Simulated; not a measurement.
# Si4IrPt: from a guess to a relaxed structure, part 2 of 2

Aim: relax a trial structure of Si4IrPt and see where it ends.

DFT PBE, scalar-relativistic, plane waves, PAW.

**4. Spin check on a coarse mesh**

File input.yaml:

```yaml
crystal:
  lattice:
    - [0.0, 3.49360243, 3.49360243]
    - [3.49360243, 0.0, 3.49360243]
    - [3.49360243, 3.49360243, 0.0]
  atoms:
    - { symbol: Si, position: [0.6252627638, 0.6252627638, 0.6252627638] }
    - { symbol: Si, position: [0.1242117086, 0.6252627638, 0.6252627638] }
    - { symbol: Si, position: [0.6252627638, 0.6252627638, 0.1242117086] }
    - { symbol: Si, position: [0.6252627638, 0.1242117086, 0.6252627638] }
    - { symbol: Ir, position: [0.0, 0.0, 0.0], spin: 1.0 }
    - { symbol: Pt, position: [0.25, 0.25, 0.25] }
basis:
  ecutwfc: 420
kpoints:
  mp_grid: { grid: [4, 4, 4] }
hamiltonian:
  xc: pbe
scf:
  occupations: { method: gaussian, width: 0.1 }
  lower_state_search: "off"
output:
  forces: true
  stress: true
  eigenvalues: true
  populations: true
magnetization:
  spin_polarized: true
```

Run with:

```console
dft run input.yaml --threads 1 --pin off --max-ram 2560MiB --backend cpu --events-out ev --progress --plain --runs-dir out
```

Output, shortened:

```text
[...]
SCF converged after 18 iterations
Magnetization: -0.0000 μB (25.5000 up, 25.5000 down)
Absolute magnetization: 0.0000 μB (∫|ρ↑−ρ↓|, with the PAW one-centre terms)
Spin contamination: 0.0000 ħ² per cell (⟨S²⟩ above its minimum at these occupations)
Per-site moments (μB) at R_I (Å): [(-4.1937957218473145e-7, 1.0168772710227776), (-4.1937957201479896e-7, 1.0168772710227776), (-4.1937957199991315e-7, 1.0168772710227776), (-4.1937957208496447e-7, 1.0168772710227776), (-5.939991887110767e-6, 1.194678469676231), (1.0268011621116053e-6, [...]
Free energy (F): -26998.989230 eV
[...]
E sigma→0 (E₀):  -26998.974677 eV
Entropy (-TS):   -0.029106 eV (-4.851 meV/atom)
Fermi energy:    15.777109 eV
[...]
--- Forces (eV/Å), atoms counted from 1 ---
  atom   1  Si    -0.00200001    -0.00200001    -0.00200001
  atom   2  Si    -0.00200001     0.00200001     0.00200001
  atom   3  Si     0.00200001     0.00200001    -0.00200001
  atom   4  Si     0.00200001    -0.00200001     0.00200001
  atom   5  Ir     0.00000000    -0.00000000     0.00000000
  atom   6  Pt    -0.00000000     0.00000000     0.00000000
[...]
--- Stress (GPa, compression-positive) ---
        0.147551      -0.000000      -0.000000
       -0.000000       0.147551      -0.000000
       -0.000000      -0.000000       0.147551
  P = ⅓ Tr σ = 0.1476 GPa (1.476 kbar)
--- Band table (eV; the first three rows and the last of 16) ---
[...]
--- Löwdin populations: 6 sites ---
  site symbol       q [e]    m [muB]
     0     Si      3.8918    -0.0000
     1     Si      3.8918    -0.0000
     2     Si      3.8918    -0.0000
     3     Si      3.8918    -0.0000
     4     Ir     16.7872    -0.0000
     5     Pt     17.7836     0.0000
  spilling = 0.016905 (of n_electrons = 51.000000)
```

Run time: 8.6 s. Hardware: 1 thread of Intel Xeon at 2.70GHz, shared host; peak memory 0.38 GiB.

Per atom:

```
atom  Löwdin electrons
 Si1              3.89
 Si2              3.89
 Si3              3.89
 Si4              3.89
 Ir5             16.79
 Pt6             17.78
```

The Löwdin counts miss 0.86 of the 51 electrons, which the atomic orbitals do not span, so they are no charges.

The same cell is solved with trial moments on Ir. The largest site moment that stays is 0.00 μB and the cell's total 0.00 μB. The workflow keeps spin only above 0.25 μB on a site, so the next run goes without spin.

**5. Full relaxation**

The end of the coarse run is made exact in the group found at a tolerance of 0.06 Å and reduced to its primitive cell.

File input.yaml:

```yaml
crystal:
  lattice:
    - [0.0, 3.49360243, 3.49360243]
    - [3.49360243, 0.0, 3.49360243]
    - [3.49360243, 3.49360243, 0.0]
  atoms:
    - { symbol: Si, position: [0.6252627638, 0.6252627638, 0.6252627638] }
    - { symbol: Si, position: [0.1242117086, 0.6252627638, 0.6252627638] }
    - { symbol: Si, position: [0.6252627638, 0.6252627638, 0.1242117086] }
    - { symbol: Si, position: [0.6252627638, 0.1242117086, 0.6252627638] }
    - { symbol: Ir, position: [0.0, 0.0, 0.0] }
    - { symbol: Pt, position: [0.25, 0.25, 0.25] }
basis:
  ecutwfc: 420
kpoints:
  mp_grid: { grid: [10, 10, 10] }
hamiltonian:
  xc: pbe
scf:
  occupations: { method: gaussian, width: 0.1 }
output:
  forces: true
  stress: true
  eigenvalues: true
  write_density: true
  write_potential: true
  elf: true
  volumetric_format: npy
relax:
  adjacent_minimum: "off"
  f_tol: 0.01
  max_steps: 80
  cell: { stress_tol: 0.05 }
```

Run with:

```console
dft run input.yaml --threads 1 --pin off --max-ram 2560MiB --backend cpu --events-out ev --progress --plain --runs-dir out
```

Output:

```text
Warning: RAYON_NUM_THREADS=1 ignored (pool sized by the plan → 1); use --threads N
[... 10 set-up lines as earlier in the session ...]
Crystal: 6 atoms, lattice volume = 85.281 Å³
Basis set: ecut = 420 eV, 1687 PW (Γ), exchange–correlation on 72×72×72 points (8 copies of the dense FFT grid, shifted against one another)
Bands: 32, of which v1, the nominal top of the filled ones, is band 26 counted from 1 (25 counted from 0)
[... 1 set-up line as earlier in the session ...]
Space group: F-43m (ITA 216), of the structure as read, at distance tolerance 4.4e-5 Å
k-points: 47 of 1000 (time reversal used)
[... 10 set-up lines as earlier in the session ...]
SCF iter   1: F=—  HF=-26998.915382 eV  |F-HF|=—  |Δ(HF+E_count)|=         —  Δρ=5.03e-3  dr2=3.10e-2  ethr=1.77e-3  ⟨swp⟩=5.9  Hψ=6500  notcnv=0
preconditioner: auto → Kerker (q_TF=auto, 2.504 Å⁻¹)  [metal: Δε(μ)=0.041 eV  Ē_g=7.005 eV  σ=0.100 eV  W_gap=0.23  n_scr=14 (ndim 8)  ℏωp=23.8 eV  f_vac=0.000  D(μ)=3.02/eV (n_scr^D=14)]
SCF iter   2: F=—  HF=-26998.913476 eV  |F-HF|=—  |Δ(HF+E_count)|=   1.91e-3  Δρ=2.52e-3  dr2=6.30e-3  ethr=6.08e-5  ⟨swp⟩=1.0  Hψ=1880  notcnv=0
SCF iter   3: F=—  HF=-26998.912847 eV  |F-HF|=—  |Δ(HF+E_count)|=   6.28e-4  Δρ=6.32e-4  dr2=5.49e-4  ethr=1.24e-5  ⟨swp⟩=1.1  Hψ=1481  notcnv=0
SCF iter   4: F=—  HF=-26998.912763 eV  |F-HF|=—  |Δ(HF+E_count)|=   8.43e-5  Δρ=1.11e-4  dr2=1.42e-5  ethr=1.08e-6  ⟨swp⟩=2.3  Hψ=2187  notcnv=0
SCF iter   5: F=—  HF=-26998.912744 eV  |F-HF|=—  |Δ(HF+E_count)|=   1.92e-5  Δρ=1.70e-5  dr2=5.72e-7  ethr=2.78e-8  ⟨swp⟩=2.1  Hψ=2161  notcnv=0
SCF iter   6: F=-26998.912744 eV  HF=-26998.912744 eV  |F-HF|=1.26e-8  |Δ(HF+E_count)|=   1.17e-7  Δρ=3.61e-6  dr2=1.76e-8  ethr=1.96e-10  ⟨swp⟩=11.2  Hψ=9778  notcnv=0
SCF 1 converged in 6 iterations: F = -26998.912744 eV  dr2 = 1.76e-8
relax step   1: F+E_penalty+E_count = -26998.91274357 eV  Δ(F+E_penalty+E_count) = +0.000e0 eV  max|allowed force component| = 3.762e-3 eV/Å  Δτ_max = 0.0000 Å  P = +0.715 GPa  Ω = 85.281 Å³  (6 SCF iters, dr2 threshold 1.00e-7 eV, accepted)
Crystal: 6 atoms, lattice volume = 85.693 Å³
[... 2 set-up lines as earlier in the session ...]
iter 1 solved again at ethr=2.98e-6 eV; its pass at ethr=3.10e-3 eV (dr2=1.52e-3 eV) is discarded
SCF iter   1: F=—  HF=-26998.913845 eV  |F-HF|=—  |Δ(HF+E_count)|=         —  Δρ=8.46e-4  dr2=1.57e-3  ethr=2.98e-6  ⟨swp⟩=2.1  Hψ=6139  notcnv=0
preconditioner: auto → Kerker (q_TF=auto, 2.502 Å⁻¹)  [metal: Δε(μ)=0.045 eV  Ē_g=6.966 eV  σ=0.100 eV  W_gap=0.25  n_scr=14 (ndim 8)  ℏωp=23.7 eV  f_vac=0.000  D(μ)=3.05/eV (n_scr^D=14)]
SCF iter   2: F=—  HF=-26998.913650 eV  |F-HF|=—  |Δ(HF+E_count)|=   1.95e-4  Δρ=4.29e-4  dr2=4.61e-4  ethr=2.98e-6  ⟨swp⟩=1.0  Hψ=1504  notcnv=0
SCF iter   3: F=—  HF=-26998.913553 eV  |F-HF|=—  |Δ(HF+E_count)|=   9.75e-5  Δρ=7.49e-5  dr2=1.14e-5  ethr=9.04e-7  ⟨swp⟩=2.3  Hψ=2000  notcnv=0
iter 4 did not close the SCF: its close was put off for the readings that it lacked (scf_convergence_deferred on its scf_iter line)
SCF iter   4: F=-26998.913550 eV  HF=-26998.913550 eV  |F-HF|=1.22e-7  |Δ(HF+E_count)|=   3.20e-6  Δρ=1.37e-5  dr2=2.08e-7  ethr=2.23e-8  ⟨swp⟩=2.1  Hψ=2301  notcnv=0
iter 5 did not close the SCF: its close was put off for the readings that it lacked (scf_convergence_deferred on its scf_iter line)
SCF iter   5: F=-26998.913550 eV  HF=-26998.913550 eV  |F-HF|=6.69e-9  |Δ(HF+E_count)|=   2.97e-8  Δρ=3.29e-6  dr2=1.10e-8  ethr=4.08e-10  ⟨swp⟩=2.5  Hψ=2504  notcnv=0
SCF iter   6: F=-26998.913550 eV  HF=-26998.913550 eV  |F-HF|=8.37e-11  |Δ(HF+E_count)|=   2.00e-9  Δρ=6.13e-7  dr2=2.80e-10  ethr=2.15e-11  ⟨swp⟩=4.3  Hψ=7899  notcnv=0
SCF 2 converged in 6 iterations: F = -26998.913550 eV  dr2 = 2.80e-10
relax step   2: F+E_penalty+E_count = -26998.91354961 eV  Δ(F+E_penalty+E_count) = -8.060e-4 eV  max|allowed force component| = 1.939e-3 eV/Å  Δτ_max = 0.0002 Å  P = -0.004 GPa  Ω = 85.693 Å³  energy of the carried Pulay correction = -1.081e-4 eV  (6 SCF iters, dr2 threshold 6.00e-7 eV, accepted)
[... 1 set-up line as earlier in the session ...]
iter 1 solved again at ethr=1.07e-6 eV; its pass at ethr=3.10e-3 eV (dr2=5.44e-4 eV) is discarded
SCF iter   1: F=—  HF=-26998.913665 eV  |F-HF|=—  |Δ(HF+E_count)|=         —  Δρ=4.53e-5  dr2=5.05e-8  ethr=1.07e-6  ⟨swp⟩=2.8  Hψ=9552  notcnv=0
eigensolver tolerance schedule: the retry pair's looser diagonalisation over-reported the residual by 10769.94 of it (diagonalisation noise at an unbounded share of the residual, at the tolerance the schedule requests for it); recorded, not acted on — ethr = c·dr2/N_el stays at c = 1.0e-1
preconditioner: auto → Kerker (q_TF=auto, 2.502 Å⁻¹)  [metal: Δε(μ)=0.043 eV  Ē_g=6.963 eV  σ=0.100 eV  W_gap=0.23  n_scr=14 (ndim 8)  ℏωp=23.7 eV  f_vac=0.000  D(μ)=3.05/eV (n_scr^D=14)]
SCF iter   2: F=—  HF=-26998.913669 eV  |F-HF|=—  |Δ(HF+E_count)|=   3.07e-6  Δρ=2.28e-5  dr2=1.20e-8  ethr=9.90e-11  ⟨swp⟩=2.9  Hψ=3025  notcnv=0
SCF iter   3: F=—  HF=-26998.913669 eV  |F-HF|=—  |Δ(HF+E_count)|=   8.72e-7  Δρ=1.12e-6  dr2=8.55e-11  ethr=2.35e-11  ⟨swp⟩=1.2  Hψ=1721  notcnv=0
iter 4 did not close the SCF: its close was put off for the readings that it lacked (scf_convergence_deferred on its scf_iter line)
SCF iter   4: F=-26998.913669 eV  HF=-26998.913669 eV  |F-HF|=7.28e-12  |Δ(HF+E_count)|=   1.60e-9  Δρ=1.79e-7  dr2=9.00e-12  ethr=1.00e-12  ⟨swp⟩=1.0  Hψ=1504  notcnv=0
iter 5 did not close the SCF: its close was put off for the readings that it lacked (scf_convergence_deferred on its scf_iter line)
SCF iter   5: F=-26998.913669 eV  HF=-26998.913669 eV  |F-HF|=1.09e-11  |Δ(HF+E_count)|=  1.09e-11  Δρ=4.77e-8  dr2=1.19e-12  ethr=1.00e-12  ⟨swp⟩=1.0  Hψ=1504  notcnv=0
iter 6 did not close the SCF: its close was put off for the readings that it lacked (scf_convergence_deferred on its scf_iter line)
SCF iter   6: F=-26998.913669 eV  HF=-26998.913669 eV  |F-HF|=0.00e0  |Δ(HF+E_count)|=  3.64e-12  Δρ=6.38e-9  dr2=2.87e-14  ethr=1.00e-12  ⟨swp⟩=1.0  Hψ=1504  notcnv=0
iter 7 did not close the SCF: its close was put off for the readings that it lacked (scf_convergence_deferred on its scf_iter line)
SCF iter   7: F=-26998.913669 eV  HF=-26998.913669 eV  |F-HF|=3.64e-12  |Δ(HF+E_count)|=    0.00e0  Δρ=2.11e-9  dr2=5.18e-15  ethr=1.00e-12  ⟨swp⟩=1.0  Hψ=1504  notcnv=0
SCF iter   8: F=-26998.913669 eV  HF=-26998.913669 eV  |F-HF|=0.00e0  |Δ(HF+E_count)|=  7.28e-12  Δρ=4.86e-10  dr2=3.20e-16  ethr=1.00e-12  ⟨swp⟩=2.0  Hψ=4244  notcnv=0
SCF 3 converged in 8 iterations: F = -26998.913669 eV  dr2 = 3.20e-16
relax step   3: F+E_penalty+E_count = -26998.91366943 eV  Δ(F+E_penalty+E_count) = -1.198e-4 eV  max|allowed force component| = 1.940e-3 eV/Å  Δτ_max = 0.0000 Å  P = -0.004 GPa  Ω = 85.693 Å³  stress off target by 3.89e-3 GPa  SCF on the basis re-selected at this cell (its energy is not comparable with the rows above)  (8 SCF iters)
basis re-selected at this cell: Δ(F+E_penalty+E_count) = -1.198e-4 eV, ΔP = -0.000 GPa vs the last step (what re-selecting the basis moved, of the pressure what is left beyond the Pulay correction that the steps carried, after the strain that the cell walked since its last selection, with what the two solves' SCF thresholds leave and, on support functions, any second-order correction that the steps lacked; it is no measure of the basis error at this ecutwfc). This SCF's stress stands 3.89e-3 GPa from its target on what of the cell is left free (relax.cell.stress_tol is 5.00e-2 GPa) and its largest allowed force component is 1.94e-3 eV/Å (relax.f_tol is 1.00e-2 eV/Å): within both
SCF converged after 8 iterations
Free energy (F): -26998.913669 eV
Harris-Foulkes:  -26998.913669 eV  (|F-HF|=0.00e0)
Internal energy: -26998.898409 eV  (E = F + TS)
E sigma→0 (E₀):  -26998.906039 eV
Entropy (-TS):   -0.015260 eV (-2.543 meV/atom)
Fermi energy:    15.637377 eV
--- Per-component energies (eV) ---
  E_band       = -354.326343
  E_kinetic    = 1432.901058
  E_local      = -4264.687834  (includes V_loc(G=0)·N_el)
  E_nonlocal   = 375.861535
  E_hartree    = 1713.507375
  E_xc         = -755.230781
  E_vxc        = -795.982042  (∫ρ·V_xc dr)
  E_paw        = -20727.191527  (= ΣΔE_a)
  E_vpaw       = -529.434093  (= ΣTr[D̂ρ^β])
  E_aug_tail   = 0.000283  (compensation charges beyond the density's cutoff)
  E_ewald      = -4774.058519
  E_smearing   = -0.015260  (= −TS)
  E_closure    = -0.000000  (closes the sum)
  Σ components = -26998.913669   (vs F -26998.913669, Δ=0.00e0)
--- Forces (eV/Å), atoms counted from 1 ---
  atom   1  Si     0.00193995     0.00193995     0.00193995
  atom   2  Si     0.00193995    -0.00193995    -0.00193995
  atom   3  Si    -0.00193995    -0.00193995     0.00193995
  atom   4  Si    -0.00193995     0.00193995    -0.00193995
  atom   5  Ir     0.00000000    -0.00000000    -0.00000000
  atom   6  Pt    -0.00000000     0.00000000     0.00000000
  max |Σ_I F_I| component: 8.80e-17 eV/Å
--- Stress (GPa, compression-positive) ---
       -0.003893       0.000000      -0.000000
        0.000000      -0.003893       0.000000
        0.000000       0.000000      -0.003893
  P = ⅓ Tr σ = -0.0039 GPa (-0.039 kbar)
--- Band table (eV; the first three rows and the last of 47) ---
  k-point 0: bands = ["-82.7535", "-76.1843", "-37.0036", "-37.0036", "-37.0036", "-33.0955", "-33.0955", "-33.0955", "1.3390", "7.9094", "9.3292", "9.3292", "9.3292", "9.7172", "9.7172", "9.7172", "9.9689", "9.9689", "12.5493", "13.8533", "13.8533", "13.8533", "13.9231", "13.9231", "16.1244", "16.1244", "16.1244", "17.2283", "17.2283", "17.2283", "18.3267", "18.3267"]
  k-point 1: bands = ["-82.7535", "-76.1843", "-37.0036", "-37.0036", "-37.0036", "-33.0955", "-33.0955", "-33.0955", "1.4238", "7.4473", "9.0309", "9.0309", "9.0933", "9.8178", "9.8178", "10.1795", "10.2761", "10.2761", "12.8757", "13.7829", "13.7829", "14.0113", "14.0113", "14.0322", "15.3947", "15.8564", "15.8564", "17.0075", "17.0075", "17.4611", "18.9042", "18.9042"]
  k-point 2: bands = ["-82.7535", "-76.1843", "-37.0037", "-37.0037", "-37.0037", "-33.0956", "-33.0954", "-33.0954", "1.6728", "6.5552", "8.6463", "8.6463", "8.7260", "9.9781", "9.9781", "10.7913", "10.7913", "11.0170", "13.1903", "13.6820", "13.6820", "14.1819", "14.1819", "14.3656", "14.8596", "15.2420", "15.2420", "16.8782", "16.8782", "17.7273", "19.8702", "19.8702"]
  k-point 46: bands = ["-82.7535", "-76.1843", "-37.0039", "-37.0038", "-37.0035", "-33.0959", "-33.0955", "-33.0954", "3.7861", "3.8540", "6.9824", "7.0135", "10.0099", "10.0233", "11.1694", "11.2027", "11.7251", "11.9177", "12.2056", "12.7830", "13.1156", "13.2833", "14.5841", "14.8827", "15.8124", "15.8837", "16.9389", "16.9558", "17.8746", "18.2096", "20.5742", "20.6807"]
--- Relaxed structure (2 steps of the walk, 2 accepted, 1 SCFs on fresh bases) ---
  F+E_penalty+E_count = -26998.91366943 eV   max|allowed force component| = 1.940e-3 eV/Å   (the final SCF, on the basis selected at the relaxed cell)
  cell:  # Å, volume = 85.6932 Å³
    - [-1.1743240232064056e-34, 3.4992266263511023, 3.4992266263511023]
    - [3.4992266263511023, -3.085088535542252e-34, 3.4992266263511023]
    - [3.4992266263511023, 3.4992266263511023, -2.8024546180925747e-34]
  atoms:
    - { symbol: Si, position: [0.625276773289792, 0.625276773289792, 0.625276773289792] }
    - { symbol: Si, position: [0.12416968013062424, 0.625276773289792, 0.6252767732897921] }
    - { symbol: Si, position: [0.625276773289792, 0.625276773289792, 0.12416968013062424] }
    - { symbol: Si, position: [0.625276773289792, 0.12416968013062424, 0.6252767732897921] }
    - { symbol: Ir, position: [1.9396206963455204e-21, 8.352592659202846e-34, -1.2930804642300671e-21] }
    - { symbol: Pt, position: [0.25000000000000006, 0.25000000000000006, 0.25000000000000006] }
```

It took 47 s on 1 thread of Intel Xeon at 2.70GHz, shared host; peak memory 0.45 GiB.

The steps of the relaxation:

```csv
step,energy from step 1 (eV/cell),largest force component (eV/Å),pressure (GPa),volume (Å³)
1,0.0000,0.0038,0.71,85.28
2,-0.0008,0.0019,0.00,85.69
3,-0.0009,0.0019,0.00,85.69
```

Step 1 is the start. Step 3 repeats the geometry before it on a plane-wave basis chosen anew for that cell, so its energy need not be comparable with the rows above.

Lengths and angles in the start's conventional setting:

|  | before | after | change |
| --- | --- | --- | --- |
| a (Å) | 6.987 | 6.998 | +0.2 % |
| b (Å) | 6.987 | 6.998 | +0.2 % |
| c (Å) | 6.987 | 6.998 | +0.2 % |
| volume (Å³/atom) | 14.21 | 14.28 | +0.5 % |
| shortest distance (Å) | 2.465 | 2.469 | +0.1 % |
| space group (0.01 Å) | F-43m | F-43m | same |

The run keeps the 24 symmetry operations of the start, so it could not have lowered the symmetry.

Axes a, b and c in the maps are those of this run's conventional cell (a, b, c = 6.998, 6.998, 6.998 Å).

Density in a lattice plane of the grid's cell (edges 7.00 and 7.00 Å, at 0.125 of the third edge), which holds Si.

Ten even steps from '0' (0.11 e/Å³) to '9' (1.70 e/Å³):
```
642100000111121111100125
221000110001110001110112
100112221101110001110001
000125652100111112111110
000137973100011111111111
100125652100001111121111
110112221100110001110001
110001100112221101110001
111100000124652100111112
111111000137973100011111
121111100125642100000111
110001110112221000110001
110001110001100112221101
111112111110000125652100
011111111111000137973100
001111121111100125652100
110001110001110112221100
221101110001110001100112
652100111112111100000124
973100011111111111000137
```
Columns run along the first of these edges and rows up along the second, over one cell in 24 and 20 even steps from the bottom left corner. Atoms in the plane (fractional): Si at (0.13, 0.37), Si at (0.63, 0.87), Si at (0.37, 0.13), Si at (0.87, 0.63).

ELF in the same plane.

Ten even steps from '0' (0.23) to '9' (0.65):
```
320000023457996458841112
100000001125962525962111
000000111015852526963211
100012321003785459976543
410013431001479999999997
730012321000134567995458
851011100000011236962525
952110000000111126952526
975432000002321114885469
999987410014541001478999
996458841112320000023457
962525962111100000001125
852526963211000000111015
785459976543100012321003
479999999997410013431001
134567995458730012321000
011236962525851011100000
111126952526952110000000
321114885469975432000002
541001478999999987410014
```
Columns run along the first of these edges and rows up along the second, over one cell in 24 and 20 even steps from the bottom left corner. Atoms in the plane (fractional): Si at (0.13, 0.37), Si at (0.63, 0.87), Si at (0.37, 0.13), Si at (0.87, 0.63).

Both are smooth fields of the valence electrons: close to the nuclei they are not physical.

Outside the cores ELF peaks at 0.69 on the Si–Si line, 1.0 Å from Si.

**6. The same system, input altered**

File input.yaml:

```yaml
crystal:
  lattice:
    - [0.0, 3.4992266264, 3.4992266264]
    - [3.4992266264, 0.0, 3.4992266264]
    - [3.4992266264, 3.4992266264, 0.0]
  atoms:
    - { symbol: Si, position: [0.6252767733, 0.6252767733, 0.6252767733] }
    - { symbol: Si, position: [0.1241696801, 0.6252767733, 0.6252767733] }
    - { symbol: Si, position: [0.6252767733, 0.6252767733, 0.1241696801] }
    - { symbol: Si, position: [0.6252767733, 0.1241696801, 0.6252767733] }
    - { symbol: Ir, position: [0.0, 0.0, 0.0] }
    - { symbol: Pt, position: [0.25, 0.25, 0.25] }
basis:
  ecutwfc: 420
kpoints:
  mp_grid: { grid: [10, 10, 10] }
hamiltonian:
  xc: pbe
scf:
  occupations: { method: gaussian, width: 0.1 }
  max_iter: 80
output:
  forces: true
  Eigenvalues: true
  stress: true
```

Run with:

```console
dft run input.yaml --threads 1 --pin off --max-ram 2560MiB --backend cpu --events-out ev --progress --plain --runs-dir out
```

Output:

```text
Error: YAML parse error: error: line 24 column 3: unknown field `Eigenvalues`, expected one of write_density, write_potential, write_potential_components, volumetric_format, write_bands, fatbands, populations, hubbard, elf, band_densities, bader, dos, optics, efg, charged_corrections, wannier, polarization, topological_invariants, transmission, current_voltage, crpa, pair_interaction, rpa_energy, embedding, core_levels, xc_energy_on_converged_density, boltztrap, local_orbitals, orbitals, eigenstates, states_by_energy, atomic_orbital_hamiltonian, active_space, given_orbital_levels, support_matrices, forces, stress, cutoff_correction, eigenvalues, band_residual_tolerance, publish_guard_bands
  --> <input>:24:3
   |
22 | output:
23 |   forces: true
24 |   Eigenvalues: true
   |   ^ unknown field `Eigenvalues`, expected one of write_density, write_potential, write_potential_components, volumetric_format, write_bands, fatbands, populations, hubbard, elf, band_densities, bader, dos, optics, efg, charged_corrections, wannier, polarization, topological_invariants, transmission, current_voltage, crpa, pair_interaction, rpa_energy, embedding, core_levels, xc_energy_on_converged_density, boltztrap, local_orbitals, orbitals, eigenstates, states_by_energy, atomic_orbital_hamiltonian, active_space, given_orbital_levels, support_matrices, forces, stress, cutoff_correction, eigenvalues, band_residual_tolerance, publish_guard_bands
25 |   stress: true
   |
```

Wall time 0.04 s (1 thread of Intel Xeon at 2.70GHz, shared host); peak memory 0.027 GiB.

**7. Diagnosis**

The program refused the input before any cycle. Its message: «line 24 column 3: unknown field `Eigenvalues`, expected one of write_density, write_potential, write_potential_components, volumetric_format, ...»

In the input, output.Eigenvalues is true. A key is misspelt, and the program accepts no key that it doesn't know.

The cure: correct the name of the key.

**8. Summary of results**

The summary covers parts 1 to 2. Changes of volume or cell count from the first structure of part 1.

```
                              quantity                                                                      value
symmetry at the end (tolerance 0.05 Å)                                                space group F-43m (No. 216)
                     conventional cell  a = 6.998 Å, b = 6.998 Å, c = 6.998 Å, α = 90.00°, β = 90.00°, γ = 90.00°
                                volume                                                              14.28 Å³/atom
              energy over the elements                                                              +0.44 eV/atom
                       gap on the mesh                                                               none (metal)
```

What this shows: The space group F-43m (No. 216) is kept, and the volume per atom shrinks by 13.8 % from the first guess. With a positive formation energy it can't be a ground state. No finished test with a distortion of lower symmetry is shown, so the end may be a saddle point. The runs treat Ir, Pt without spin-orbit coupling. Other magnetic orders were not searched.
